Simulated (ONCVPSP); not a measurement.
**Pseudopotential generation for Ni: ONCV, PBEsol**

Do these settings give a usable potential? It is generated, then checked for transferability, scattering, ghosts and hardness.

Program: ONCVPSP 4.0.1.1 (patched build). Reference atom: PBEsol, scalar-relativistic, spherical and spin-unpolarised. All values are calculated.

## 1. Starting point

Typed settings, in words:

```json
{
 "element": "nickel (Ni, Z = 28)",
 "type": "optimised norm-conserving Vanderbilt (ONCV)",
 "frozen core": "[Ne]",
 "valence charge": "18",
 "reference configuration": "3s2 3p6 3d8 4s2",
 "partial waves": "3s+4s: rc 1.40 bohr, ncon 4, nbas 8, qcut 8.8 1/bohr, 2 projectors; 3p: rc 0.70 bohr, ncon 5, nbas 9, qcut 11.4 1/bohr, 2 projectors, debl 3.4 Ha; 3d: rc 1.35 bohr, ncon 5, nbas 9, qcut 9.2 1/bohr, 2 projectors, debl 1.3 Ha",
 "local potential": "polynomial inside 0.60 bohr (lpopt 5, dvloc0 -1 Ha)",
 "core correction": "Teter function, fcfact 4, rcfact 1.5"
}
```

The nodes and maxima of the atom's own shells, from an earlier all-electron run, set the scale for the radii.

All-electron outer shells of the reference configuration (PBEsol, scalar-relativistic, ld1.x):

| shell | level (eV) | outermost node (bohr) | outermost maximum (bohr) |
| --- | --- | --- | --- |
| 2p | -844.17 | – | 0.16 |
| 3s | -110.78 | 0.30 | 0.64 |
| 3p | -71.25 | 0.27 | 0.65 |
| 3d | -8.90 | – | 0.63 |
| 4s | -5.66 | 0.92 | 2.24 |
| 4p | -1.19 | 1.00 | 3.14 |

## 2. Generation

The input, Ni.dat:

```
# ATOM AND REFERENCE CONFIGURATION
# atsym  z   nc   nv     iexc    psfile
  Ni 28.00    3    4  -116133      upf
#
#   n    l    f
    1    0    2.00
    2    0    2.00
    2    1    6.00
    3    0    2.00
    3    1    6.00
    3    2    8.00
    4    0    2.00
#
# PSEUDOPOTENTIAL AND OPTIMIZATION
# lmax
    2
#
#   l,   rc,      ep,       ncon, nbas, qcut
    0    1.40    0.00    4    8    8.80
    1    0.70    0.00    5    9   11.40
    2    1.35    0.00    5    9    9.20
#
# LOCAL POTENTIAL
# lloc, lpopt,  rc(5),   dvloc0
    4    5    0.60   -1.00
#
# VANDERBILT-KLEINMAN-BYLANDER PROJECTORs
# l, nproj, debl
    0    2    2.90
    1    2    3.40
    2    2    1.30
#
# MODEL CORE CHARGE
# icmod, fcfact, rcfact
    3    4.00    1.50
#
# LOG DERIVATIVE ANALYSIS
# epsh1, epsh2, depsh
   -6.00    5.00    0.04
#
# OUTPUT GRID
# rlmax, drl
    6.00    0.01
#
# TEST CONFIGURATIONS
# ncnf
    4
# nvcnf
#   n    l    f
    4
    3    0    2.00
    3    1    6.00
    3    2    8.00
    4    0    1.00
#
    4
    3    0    2.00
    3    1    6.00
    3    2    8.00
    4    0    0.00
#
    4
    3    0    2.00
    3    1    6.00
    3    2    7.00
    4    0    0.00
#
    4
    3    0    2.00
    3    1    5.00
    3    2    8.00
    4    0    2.00
#
```

Launch:

```console
$ oncvpsp.x < Ni.dat > Ni.out
```

The output, Ni.out (without the consistency checks and plot data):

```text
ONCVPSP  (Optimized Norm-Conservinng Vanderbilt PSeudopotential)
scalar-relativistic version 4.0.1.1, modified

#   n    l    f        energy (Ha)
    1    0    2.00    -3.0150409E+02
    2    0    2.00    -3.6045957E+01
    2    1    6.00    -3.1022624E+01
    3    0    2.00    -4.0709978E+00
    3    1    6.00    -2.6185621E+00
    3    2    8.00    -3.2709799E-01
    4    0    2.00    -2.0809704E-01

Reference configufation results
  iterations    31
  all-electron total energy (Ha)   -1.51923584D+03

Begin loop to  construct optimized pseudo wave functions
and semi-local pseudopoentials for all angular momenta

Calculating optimized projector #   1

 for l=   0

    Fraction of norm inside rc  0.975457
    Optimizing pswf for qcut=   8.79 a_B^-1,  ecut=  38.64 Ha
    Residual kinetic energy error=  9.94D-07 Ha

    Energy error per electron        Cutoff
         Ha          eV             Ha
         0.01000     0.27211       11.34
         0.00100     0.02721       14.88
         0.00010     0.00272       28.15
         0.00001     0.00027       33.47

Calculating optimized projector #   2

 for l=   0

    Fraction of norm inside rc  0.060803
    Optimizing pswf for qcut=   8.79 a_B^-1,  ecut=  38.64 Ha
    Residual kinetic energy error=  2.73D-06 Ha

    Energy error per electron        Cutoff
         Ha          eV             Ha
         0.01000     0.27211        8.29
         0.00100     0.02721       12.51
         0.00010     0.00272       28.58
         0.00001     0.00027       35.01

   Wellstate for l =  1  n =  4
     eigenvalue =   0.7814
     asymptotic potential =   1.2814
     half-point radius =  2.0796

Calculating optimized projector #   1

 for l=   1

    Fraction of norm inside rc  0.451104
    Optimizing pswf for qcut=  11.42 a_B^-1,  ecut=  65.23 Ha
    Residual kinetic energy error=  2.97D-03 Ha

    Energy error per electron        Cutoff
         Ha          eV             Ha
         0.01000     0.27211       33.03
         0.00100     0.02721      120.36
         0.00010     0.00272      421.71
         0.00001     0.00027      512.11

Calculating optimized projector #   2

 for l=   1

    Fraction of norm inside rc  0.054576
    Optimizing pswf for qcut=  11.42 a_B^-1,  ecut=  65.23 Ha
    Residual kinetic energy error=  8.59D-04 Ha

    Energy error per electron        Cutoff
         Ha          eV             Ha
         0.01000     0.27211       25.73
         0.00100     0.02721       60.38
         0.00010     0.00272      548.90
         0.00001     0.00027      673.52

   Wellstate for l =  2  n =  4
     eigenvalue =   0.9729
     asymptotic potential =   1.4729
     half-point radius =  2.9636

Calculating optimized projector #   1

 for l=   2

    Fraction of norm inside rc  0.784286
    Optimizing pswf for qcut=   9.21 a_B^-1,  ecut=  42.37 Ha
    Residual kinetic energy error=  6.14D-03 Ha

    Energy error per electron        Cutoff
         Ha          eV             Ha
         0.01000     0.27211       40.28
         0.00100     0.02721      130.39
         0.00010     0.00272      163.45
         0.00001     0.00027      179.63

Calculating optimized projector #   2

 for l=   2

    Fraction of norm inside rc  0.111383
    Optimizing pswf for qcut=   9.21 a_B^-1,  ecut=  42.37 Ha
    Residual kinetic energy error=  3.72D-03 Ha

    Energy error per electron        Cutoff
         Ha          eV             Ha
         0.01000     0.27211       38.55
         0.00100     0.02721       50.02
         0.00010     0.00272      112.83
         0.00001     0.00027      176.32

Construct Vanderbilt / Kleinmman-Bylander projectors

B matrix Hermiticity error, ll=   0
   1   2    4.1194E-04

  Orthonormal projector coefficients  2.3283E+01  2.3939E+00

B matrix Hermiticity error, ll=   1
   1   2    5.6042E-04

  Orthonormal projector coefficients  4.5964E+01  1.1316E+01

B matrix Hermiticity error, ll=   2
   1   2    1.6317E-04

  Orthonormal projector coefficients -9.6647E+00 -9.3339E+00

Model core correction analysis
  based on d2Exc/dn_idn_j

d2excae - all-electron derivatives

   -4.268881D-02   -3.978022D-02   -2.924154D-02   -1.881640D-03
   -3.978040D-02   -3.827555D-02   -2.886828D-02   -2.273744D-03
   -2.924192D-02   -2.886851D-02   -2.659900D-02   -6.760615D-03
   -1.881595D-03   -2.273618D-03   -6.759041D-03   -3.281334D-02

d2excps - pseudofunction derivatives with no core correction

   -5.568017D-02   -4.231676D-02   -2.923173D-02   -2.880034D-03
   -4.231798D-02   -4.048439D-02   -3.109252D-02   -2.451599D-03
   -2.923175D-02   -3.109270D-02   -2.829195D-02   -6.591098D-03
   -2.880935D-03   -2.451484D-03   -6.589521D-03   -3.287379D-02

rms 2nd derivative error    3.547960E-03

rmatch, rhocmatch    0.3825   52.3082

Teter function model core charge with specified parameters

d2excps - pseudofunction derivatives with core correction

   -3.992380D-02   -3.659063D-02   -2.734358D-02   -1.927597D-03
   -3.659059D-02   -3.699247D-02   -2.970046D-02   -2.128305D-03
   -2.734361D-02   -2.970055D-02   -2.773401D-02   -6.485643D-03
   -1.927539D-03   -2.128171D-03   -6.484063D-03   -3.281598D-02

rms 2nd derivative error    1.575528E-03

Pseudoatom total energy -167.010792

Diagnostic tests using Vanderbilt-Kleinman-Bylander pseudopotentials
  1 or more projectors used as specified by nproj input data

   l    rcore       rmatch      e in        delta e   norm test  slope test

   0   1.4009017   1.4434361  -4.0709978   0.0000053   1.0002182   1.0001918
   0   1.4009017   1.4434361  -0.2080970   0.0000034   1.0000311   1.0000240

   1   0.7041090   0.7254872  -2.6185621  -0.0000713   1.0002112   1.0003609
   1   0.7041090   0.7254872   0.7814380   0.0000892   1.0005724   1.0005724

   2   1.3515116   1.3925464  -0.3270980  -0.0000036   1.0001240   1.0001352
   2   1.3515116   1.3925464   0.9729020   0.0000052   1.0002749   1.0002749

 Testing for bound ghosts
   n   l    E NL Schr. Eq   E Basis Diag.   E Cutoff

   1   0       -4.070992       -4.070986    134.92
   2   0       -0.208094       -0.117548    134.92

   2   1       -2.618633       -2.597073    794.55

   3   2       -0.327102       -0.323961    242.75

 Testing for highly-localized positive-energy ghosts
       l    <radius>/rc     E Basis Diag.   E Cutoff

       0        0.782516        8.002841    134.92  WARNING - GHOST(+)

Test configuration 0

   n   l     f        eae           eps        diff
   1   0  2.0000 -301.50409289
   2   0  2.0000  -36.04595739
   2   1  6.0000  -31.02262425
   3   0  2.0000   -4.07099776   -4.07099242    5.33D-06
   3   1  6.0000   -2.61856205   -2.61863333   -7.13D-05
   3   2  8.0000   -0.32709799   -0.32710163   -3.64D-06
   4   0  2.0000   -0.20809704   -0.20809362    3.42D-06

    Total energies and differences
      AE_ref= -1.51923584D+03  AE_tst= -1.51923584D+03  dif=  0.00D+00
      PS_ref= -1.67010792D+02  PS_tst= -1.67010792D+02  dif= -1.45D-12
      PSP excitation error=  1.45D-12

Test configuration 1

   n   l     f        eae           eps        diff
   1   0  2.0000 -301.84076310
   2   0  2.0000  -36.37529413
   2   1  6.0000  -31.35257772
   3   0  2.0000   -4.40592003   -4.40651424   -5.94D-04
   3   1  6.0000   -2.95400625   -2.95419397   -1.88D-04
   3   2  8.0000   -0.65982914   -0.66020978   -3.81D-04
   4   0  1.0000   -0.48425497   -0.48415577    9.92D-05

    Total energies and differences
      AE_ref= -1.51923584D+03  AE_tst= -1.51889271D+03  dif=  3.43D-01
      PS_ref= -1.67010792D+02  PS_tst= -1.66667667D+02  dif=  3.43D-01
      PSP excitation error=  1.00D-05

Test configuration 2

   n   l     f        eae           eps        diff
   1   0  2.0000 -302.23184236
   2   0  2.0000  -36.75496809
   2   1  6.0000  -31.73320281
   3   0  2.0000   -4.79274460   -4.79460557   -1.86D-03
   3   1  6.0000   -3.34120912   -3.34178631   -5.77D-04
   3   2  8.0000   -1.04147512   -1.04252300   -1.05D-03

    Total energies and differences
      AE_ref= -1.51923584D+03  AE_tst= -1.51825836D+03  dif=  9.77D-01
      PS_ref= -1.67010792D+02  PS_tst= -1.66033440D+02  dif=  9.77D-01
      PSP excitation error=  1.26D-04

Test configuration 3

   n   l     f        eae           eps        diff
   1   0  2.0000 -302.98356898
   2   0  2.0000  -37.52766068
   2   1  6.0000  -32.50392377
   3   0  2.0000   -5.52157176   -5.52421936   -2.65D-03
   3   1  6.0000   -4.06174897   -4.06227801   -5.29D-04
   3   2  7.0000   -1.72832343   -1.72573130    2.59D-03

    Total energies and differences
      AE_ref= -1.51923584D+03  AE_tst= -1.51688258D+03  dif=  2.35D+00
      PS_ref= -1.67010792D+02  PS_tst= -1.64657812D+02  dif=  2.35D+00
      PSP excitation error=  2.85D-04

Test configuration 4

   n   l     f        eae           eps        diff
   1   0  2.0000 -302.30514820
   2   0  2.0000  -36.73800898
   2   1  6.0000  -31.72684620
   3   0  2.0000   -4.70113573   -4.71713688   -1.60D-02
   3   1  5.0000   -3.24159626   -3.24878095   -7.18D-03
   3   2  8.0000   -0.91226575   -0.91253289   -2.67D-04
   4   0  2.0000   -0.55585462   -0.55621218   -3.58D-04

    Total energies and differences
      AE_ref= -1.51923584D+03  AE_tst= -1.51631812D+03  dif=  2.92D+00
      PS_ref= -1.67010792D+02  PS_tst= -1.64088628D+02  dif=  2.92D+00
      PSP excitation error= -4.45D-03
```

Wall time 6.6 s (1 thread of Neoverse-N1, shared host).

Partial waves on a coarse radial grid (AE all-electron, PS pseudo):

```csv
r (bohr),3d AE,3d PS
0.070,0.0413,0.0041
0.140,0.1903,0.0324
0.210,0.3899,0.1041
0.280,0.5834,0.2284
0.350,0.7421,0.3979
0.420,0.8575,0.5909
0.490,0.9314,0.7799
0.560,0.9700,0.9415
0.630,0.9810,1.0590
0.700,0.9717,1.1222
0.770,0.9485,1.1268
0.840,0.9160,1.0781
0.910,0.8778,0.9950
0.980,0.8364,0.9024
1.050,0.7937,0.8212
1.120,0.7509,0.7584
1.190,0.7088,0.7098
1.260,0.6679,0.6679
1.330,0.6287,0.6286
1.400,0.5913,0.5912
1.470,0.5558,0.5557
1.540,0.5222,0.5221
1.610,0.4906,0.4905
1.680,0.4608,0.4608
1.750,0.4329,0.4329
1.820,0.4067,0.4067
```

Densities times 4π (e/bohr³); a dash where the program caps the true core:

```
r (bohr)  pseudo valence  true core  model core
   0.070            21.4          –       199.6
   0.210           31.62          –       136.2
   0.350           48.72      89.57       61.54
   0.490           59.15      8.448       17.04
   0.630           52.08     0.7349        2.38
   0.770           34.73    0.06262     0.08372
   0.910           18.87    0.00539     0.00294
   1.050           9.531  0.0004684     0.00144
   1.190           5.137  4.122e-05   8.661e-05
   1.330           2.971  3.658e-06   0.0001019
   1.470            1.82  3.477e-07   6.005e-06
   1.610           1.184          0    1.35e-05
   1.750          0.8146          0           0
```

## 3. Transferability, from the output's test configurations

Energies count from the reference configuration 3s2 3p6 3d8 4s2; the error is all-electron less pseudo.

```csv
valence configuration,charge,ΔE all-electron (eV),error AE − PS (meV)
3s2 3p6 3d8 4s1,+1,9.337,+0.3
3s2 3p6 3d8 4s0,+2,26.599,+3.4
3s2 3p6 3d7 4s0,+3,64.036,+7.8
3s2 3p5 3d8 4s2,+1,79.395,-121
```

## 4. Logarithmic derivatives

Taken from the files of the generation run. The phase is arctan(r·R′/R) of the radial function R, unwrapped, with energies in Ha. A pole is an energy at which the radial function vanishes at the test radius. The pseudo phase is shifted by a multiple of π to meet the all-electron one at the reference energy. Levels narrower than the energy grid can be missing from the poles. The last column is the largest difference on the grid between −0.5 and +0.5 Ha.

| channel | radius (bohr) | reference (Ha) | poles AE | poles PS | window around the reference with phases within 0.05 rad (Ha) | largest difference near zero (rad) |
| --- | --- | --- | --- | --- | --- | --- |
| s | 1.42 | -0.21 | -3.77 | -3.77 | the whole range | 0.000 |
| p | 0.71 | -2.62 | none | none | the whole range | 0.000 |
| d | 1.37 | -0.33 | 0.41 | 0.41 | the whole range | 0.000 |

Phases (rad) along the scan:

```
E (Ha)    s AE    s PS    p AE    p PS
 -5.96   1.199   1.199  -0.094  -0.094
 -5.40   1.107   1.107  -0.267  -0.267
 -4.84   0.817   0.817  -0.433  -0.434
 -4.28  -0.948  -0.949  -0.586  -0.586
 -3.72  -1.594  -1.594  -0.721  -0.721
 -3.16  -1.744  -1.744  -0.837  -0.837
 -2.60  -1.831  -1.831  -0.936  -0.936
 -2.04  -1.908  -1.908  -1.019  -1.019
 -1.48  -1.997  -1.997  -1.090  -1.090
 -0.92  -2.116  -2.116  -1.150  -1.150
 -0.36  -2.300  -2.300  -1.202  -1.202
  0.20  -2.612  -2.612  -1.247  -1.247
  0.76  -3.118  -3.119  -1.286  -1.286
  1.32  -3.673  -3.675  -1.321  -1.321
  1.88  -4.045  -4.049  -1.351  -1.351
  2.44  -4.259  -4.263  -1.379  -1.379
  3.00  -4.389  -4.394  -1.404  -1.404
  3.56  -4.474  -4.480  -1.427  -1.427
  4.12  -4.535  -4.543  -1.447  -1.447
  4.68  -4.582  -4.591  -1.466  -1.466
```

## 5. Plane-wave cutoff and ghosts

Read off the output, the cutoffs (Ha) at which the residual kinetic energy of the hardest occupied pseudo-wave falls to 1 and 0.1 mHa per electron: 130 Ha and 422 Ha.

The program's own ghost test: no bound ghost flagged; GHOST(+) flagged for s at 217.8 eV.

Cutoff (Ha) at which the first wave of each channel reaches a given error (Ha per electron):

| error | s | p | d |
| --- | --- | --- | --- |
| 1.0e-02 | 11.3 | 33.0 | 40.3 |
| 3.2e-03 | 13.1 | 64.1 | 58.1 |
| 1.0e-03 | 14.9 | 120.4 | 130.4 |
| 3.2e-04 | 23.7 | 244.1 | 152.1 |
| 1.0e-04 | 28.2 | 421.7 | 163.4 |
| 3.2e-05 | 31.1 | 474.6 | 172.0 |
| 1.0e-05 | 33.5 | 512.1 | 179.6 |

## 6. Outcome

| quantity | value |
| --- | --- |
| cutoffs for 1 and 0.1 mHa per electron, occupied waves | 130 Ha and 422 Ha |
| bound ghosts | none found |
| GHOST(+) flags | s at 218 eV |
| largest test error (AE − PS) | -121 meV, for 3s2 3p5 3d8 4s2 |
| largest phase difference near zero energy, channels read | 0.000 rad |
| rms error of d²Exc/dn², without and with the model core | 3.55 and 1.58 mHa |

**Reading.** The worst unpolarised test, 3s2 3p5 3d8 4s2, is off by 121 meV on 79.4 eV; by total energies transferability rates as fair for so large an energy. That test lies far up in energy; among those under 40 eV, nearer to bonding, the largest error is 3.4 meV. It counts as very hard, with 130 Ha needed at the looser tolerance. The tighter tolerance needs 422 Ha, and converged work needs a cutoff nearer that. No bound ghost shows below the valence levels. Near zero energy the phases of the channels with partial waves agree within 0.001 rad. The program also flags highly localised states, GHOST(+) (s).
